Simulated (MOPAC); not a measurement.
# C2BrF2I (SMILES F/C(Br)=C(/F)I): PM7

What is the adiabatic ionisation energy of C2BrF2I at PM7? 

The calculation is run with MOPAC 23.2.5.

5 further runs of the same task are left out: 5 set aside as unsound or not needed.

## Step 1: The structure to begin with

C2BrF2I has 6 atoms, charge 0, and is taken as a singlet. As SMILES, `F/C(Br)=C(/F)I`. All atoms were displaced at random from a relaxed shape. The run starts from this shape.

Bond lengths: F1–C2 1.329 Å, C2–Br3 1.865 Å, C2–C4 1.348 Å, C4–F5 1.335 Å, C4–I6 2.050 Å. Angles: F1–C2–Br3 115.4°, F1–C2–C4 121.4°, Br3–C2–C4 123.1°, C2–C4–F5 121.6°, C2–C4–I6 123.0°, F5–C4–I6 115.3°.

## Step 2: A structure relaxation at PM7

File run.mop:

```
PM7 DISP EF GNORM=0.05 BONDS MULLIK SINGLET CYCLES=300 AUX(PRECISION=6) T=10M THREADS=1
PM7 optimise

F -1.367395 1 -0.160753 1 1.090880 1
C -0.348202 1 -0.500318 1 0.308327 1
Br -0.041648 1 -2.332174 1 0.143020 1
C 0.388565 1 0.430970 1 -0.330216 1
F 1.394832 1 0.093358 1 -1.140209 1
I 0.036583 1 2.443629 1 -0.160235 1
```

Launch:

```bash
$ mopac run.mop
```

run.out:

```text
MOPAC v23.2.5
PM7 CALCULATION RESULTS
[...]
 *  GNORM      - EXIT WHEN GRADIENT NORM DROPS BELOW 0.050
[...]
           Empirical Formula: C2 F2 Br I  =     6 atoms
      MOLECULAR POINT GROUP   :   Cs
[...]
 CYCLE:     1 TIME:   0.008 TIME LEFT: 10.00M  GRAD.:    60.035 HEAT: -47.55272
[...]
 CYCLE:    32 TIME:   0.008 TIME LEFT: 10.00M  GRAD.:     0.074 HEAT: -49.79944
[...]
     SCF FIELD WAS ACHIEVED
[...]
                              SUM =        -49.79944 KCAL/MOL = FINAL HEAT OF FORMATION
          TOTAL ENERGY            =      -1621.77492 EV
          ELECTRONIC ENERGY       =      -4321.99948 EV
          CORE-CORE REPULSION     =       2700.22456 EV
          COSMO AREA              =        143.60 SQUARE ANGSTROMS
          COSMO VOLUME            =        136.44 CUBIC ANGSTROMS
          GRADIENT NORM           =          0.07438          =       0.03037 PER ATOM
          IONIZATION POTENTIAL    =          9.310959 EV
          HOMO LUMO ENERGIES (EV) =         -9.311 -0.679
          NO. OF FILLED LEVELS    =         18
          MOLECULAR WEIGHT        =        268.8273         POINT GROUP:  Cs
[...]
                             CARTESIAN COORDINATES
   1    F       -1.358328951    -0.263604111     1.097824959
   2    C       -0.347461261    -0.525049977     0.298230507
   3   Br       -0.049448695    -2.369694941     0.151177843
   4    C        0.355357494     0.431284919    -0.314074544
   5    F        1.360562285     0.117152605    -1.105771745
   6    I        0.062512877     2.511502053    -0.184579501
           Empirical Formula: C2 F2 Br I  =     6 atoms
      MOLECULAR POINT GROUP   :   Cs
[...]
              NET ATOMIC CHARGES AND DIPOLE CONTRIBUTIONS
  ATOM NO.   TYPE          CHARGE      No. of ELECS.   s-Pop       p-Pop       d-Pop
    1          F          -0.105742        7.1057     1.96628     5.13947
    2          C           0.040814        3.9592     1.13005     2.82914
    3         Br           0.052987        6.9470     1.94800     4.99530     0.00372
    4          C          -0.003983        4.0040     1.15808     2.84590
    5          F          -0.108134        7.1081     1.96633     5.14181
    6          I           0.124058        6.8759     1.92492     4.94408     0.00694
 DIPOLE           X         Y         Z       TOTAL
 POINT-CHG.    -0.067     0.855     0.010     0.858
 HYBRID         0.080    -0.655    -0.031     0.661
 SUM            0.013     0.200    -0.021     0.202
[...]
 * JOB ENDED NORMALLY *
[...]
```

Wall time 0.26 s (1 thread of Arm Neoverse N1, shared host).

Steps, from the record of the run:

```csv
step,energy from the first frame kept (eV),largest force (eV/Å)
0,0.0000,1.5026
2,-0.0210,2.5484
4,-0.0779,0.7886
6,-0.0909,0.1571
8,-0.0964,0.0918
10,-0.0969,0.0312
12,-0.0972,0.0207
14,-0.0973,0.0108
16,-0.0973,0.0157
18,-0.0974,0.0077
20,-0.0974,0.0025
22,-0.0974,0.0018
24,-0.0974,0.0017
26,-0.0974,0.0017
28,-0.0974,0.0017
30,-0.0974,0.0019
31,-0.0974,0.0020
```

After the run. Bond lengths: F1–C2 1.315 Å, C2–Br3 1.874 Å, C2–C4 1.335 Å, C4–F5 1.318 Å, C4–I6 2.105 Å. Angles: F1–C2–Br3 111.4°, F1–C2–C4 122.7°, Br3–C2–C4 125.8°, C2–C4–F5 120.4°, C2–C4–I6 127.3°, F5–C4–I6 112.3°.

## Step 3: The doublet cation: a structure relaxation at PM7

File c2brf2i.mop:

```
PM7 DISP DOUBLET GNORM=0.05 UHF CHARGE=1 CYCLES=300 AUX(PRECISION=6) T=10M THREADS=1
C2BrF2I, PM7

F -1.358329 1 -0.263604 1 1.097825 1
C -0.347461 1 -0.525050 1 0.298231 1
Br -0.049449 1 -2.369695 1 0.151178 1
C 0.355357 1 0.431285 1 -0.314075 1
F 1.360562 1 0.117153 1 -1.105772 1
I 0.062513 1 2.511502 1 -0.184580 1
```

Launch:

```bash
$ mopac c2brf2i.mop
```

c2brf2i.out:

```text
MOPAC v23.2.5
PM7 CALCULATION RESULTS
[...]
 *  GNORM      - EXIT WHEN GRADIENT NORM DROPS BELOW 0.050
[...]
           Empirical Formula: C2 F2 Br I  =     6 atoms
      MOLECULAR POINT GROUP   :   Cs
[...]
 CYCLE:     1 TIME:   0.023 TIME LEFT: 10.00M  GRAD.:    58.494 HEAT:  158.2399
[...]
 CYCLE:    38 TIME:   0.008 TIME LEFT:  9.99M  GRAD.:     0.058 HEAT:  157.1938
[...]
     SCF FIELD WAS ACHIEVED
[...]
                              SUM =        157.19385 KCAL/MOL = FINAL HEAT OF FORMATION
          TOTAL ENERGY            =      -1612.79904 EV
          ELECTRONIC ENERGY       =      -4324.22976 EV
          CORE-CORE REPULSION     =       2711.43072 EV
          COSMO AREA              =        142.69 SQUARE ANGSTROMS
          COSMO VOLUME            =        135.55 CUBIC ANGSTROMS
          GRADIENT NORM           =          0.05816          =       0.02374 PER ATOM
          IONIZATION POTENTIAL    =         13.946859 EV
          ALPHA SOMO LUMO (EV)    =        -13.947 -5.449
          BETA  SOMO LUMO (EV)    =        -14.441 -8.600
          NO. OF ALPHA ELECTRONS  =         18
          NO. OF BETA  ELECTRONS  =         17
          MOLECULAR WEIGHT        =        268.8273         POINT GROUP:  Cs
[...]
                             CARTESIAN COORDINATES
   1    F       -1.352609250    -0.252005414     1.092258893
   2    C       -0.348744154    -0.543422267     0.300144075
   3   Br       -0.048516732    -2.349149695     0.149670352
   4    C        0.350584517     0.452981939    -0.311655298
   5    F        1.354937629     0.124165255    -1.102025915
   6    I        0.063599336     2.486975636    -0.184012445
           Empirical Formula: C2 F2 Br I  =     6 atoms
      MOLECULAR POINT GROUP   :   Cs
[...]
              NET ATOMIC CHARGES AND DIPOLE CONTRIBUTIONS
  ATOM NO.   TYPE          CHARGE      No. of ELECS.   s-Pop       p-Pop       d-Pop
    1          F          -0.087794        7.0878     1.96688     5.12091
    2          C           0.165897        3.8341     1.16723     2.66687
    3         Br           0.259943        6.7401     1.94044     4.79538     0.00424
    4          C          -0.206348        4.2063     1.16429     3.04206
    5          F          -0.059523        7.0595     1.96812     5.09140
    6          I           0.927824        6.0722     1.91942     4.14387     0.00888
 DIPOLE           X         Y         Z       TOTAL
 POINT-CHG.    -0.296     5.117    -0.021     5.125
 HYBRID         0.071    -0.537    -0.029     0.543
 SUM           -0.225     4.579    -0.051     4.585
[...]
                    (S**2)  =    0.782668
[...]
 * JOB ENDED NORMALLY *
[...]
```

Run time: 0.38 s. Hardware: 1 thread of Arm Neoverse N1, shared host.

Steps, from the record of the run:

| step | energy from the first frame kept (eV) | largest force (eV/Å) |
| --- | --- | --- |
| 0 | 0.0000 | 1.6931 |
| 2 | -0.0323 | 0.8321 |
| 4 | -0.0444 | 0.2577 |
| 6 | -0.0452 | 0.0765 |
| 8 | -0.0453 | 0.0121 |
| 10 | -0.0454 | 0.0053 |
| 12 | -0.0454 | 0.0023 |
| 14 | -0.0454 | 0.0023 |
| 16 | -0.0454 | 0.0020 |
| 18 | -0.0454 | 0.0021 |
| 20 | -0.0454 | 0.0019 |
| 22 | -0.0454 | 0.0019 |
| 24 | -0.0454 | 0.0020 |
| 26 | -0.0454 | 0.0018 |
| 28 | -0.0454 | 0.0027 |
| 30 | -0.0454 | 0.0019 |
| 32 | -0.0454 | 0.0017 |
| 34 | -0.0454 | 0.0020 |
| 36 | -0.0454 | 0.0017 |
| 37 | -0.0454 | 0.0018 |

After the run. Bond lengths: F1–C2 1.312 Å, C2–Br3 1.837 Å, C2–C4 1.362 Å, C4–F5 1.320 Å, C4–I6 2.058 Å. Angles: F1–C2–Br3 113.1°, F1–C2–C4 120.1°, Br3–C2–C4 126.8°, C2–C4–F5 118.5°, C2–C4–I6 128.6°, F5–C4–I6 112.9°.

## Step 4: Results

At PM7:

```
                                                               quantity           value
                                    run 1, PM7: total energy at the end    -59.59913 Eh
                                              run 1, PM7: dipole moment          0.20 D
                                                run 1, PM7: HOMO energy        -9.31 eV
                                                run 1, PM7: LUMO energy        -0.68 eV
                                              run 1, PM7: HOMO–LUMO gap         8.63 eV
                                          run 1, PM7: dispersion energy    -2.89 kJ/mol
                                          run 1, PM7: heat of formation  -49.8 kcal/mol
                                doublet cation: total energy at the end    -59.26927 Eh
                             doublet cation: HOMO energy (over α and β)       -13.95 eV
                             doublet cation: LUMO energy (over α and β)        -8.60 eV
                                      doublet cation: dispersion energy    -2.88 kJ/mol
                                      doublet cation: heat of formation  157.2 kcal/mol
                                                   doublet cation: ⟨S²⟩           0.783
adiabatic ionisation energy (to the doublet cation, no zero-point term)        8.976 eV
```

**Reading.** The adiabatic ionisation energy (to the doublet cation, no zero-point term) is 8.98 eV (866 kJ/mol). The optimisation (run 1, PM7) took 31 steps and changed the energy by -0.097 eV. Mulliken charges (run 1, PM7) run from -0.14 on C4 to +0.28 on I6. The optimisation (doublet cation) took 37 steps and changed the energy by -0.045 eV.
